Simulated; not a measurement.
# Ionising polonium step by step, Po²¹⁺ to Po⁴¹⁺

One table from this session's results is given with a row withheld; the runs are named, their logs left out.

Method: scalar-relativistic Kohn-Sham, PBE, spin-unpolarised, spherical densities, point nucleus. Code: a radial shooting solver on a logarithmic mesh, Libxc functionals.

**The system**

| Property | Result |
| --- | --- |
| element | polonium (Z = 84) |
| charges | 21 to 41 |
| first configuration | [Kr] 4d10 4f14 5s2 5p1 |
| last configuration | [Kr] 4d7 |

Outer shells as boxes (Hund's rule):

Po²¹⁺
```
[Kr] core
4d [↑↓][↑↓][↑↓][↑↓][↑↓]
4f [↑↓][↑↓][↑↓][↑↓][↑↓][↑↓][↑↓]
5s [↑↓]
5p [↑ ][  ][  ]
```

Po⁴¹⁺
```
[Kr] core
4d [↑↓][↑↓][↑ ][↑ ][↑ ]
```

Set-up of the first run:

Input:

```text
Z 84
configuration [Kr] 4d10 4f14 5s2 5p1
relativity scalar-relativistic
functional pbe,pbe
spin unpolarised
nucleus point
c 137.035999084
```

Steps of the session up to this table: Po²¹⁺, [Kr] 4d10 4f14 5s2 5p1.

One table of the session follows, with a row left open; its other results are not shown here.

From the orbitals of this run (lengths in bohr):

```
level     <r>  outermost maximum (interpolated)  90 % within  nodes
   3p  0.1709                             0.156        0.256      1
   3d  0.1549                             0.127        0.240      0
   4s  0.3683                             0.349        0.527      3
   4p  0.3925                             0.368        0.567      2
   4d       ?                                 ?            ?      ?
   4f  0.4125                             0.330        0.642      0
   5s  0.7425                             0.720         1.04      4
   5p  0.8055                             0.782         1.13      3
```

Q: Estimate the row for 4d from the others.

**Answer.** <r>: 0.4086; outermost maximum (interpolated): 0.373; 90 % within: 0.605; nodes: 1. In the column «<r>» it lies between 4p (0.3925) and 4f (0.4125).

Limits of these values: Spin polarisation and multiplet splitting are left out, so open shells lie too high by an amount that depends on their filling.

Cost: 21 timed runs behind this needed 0.1 to 0.14 s of wall time each (median 0.12 s), on one thread (processor not recorded).
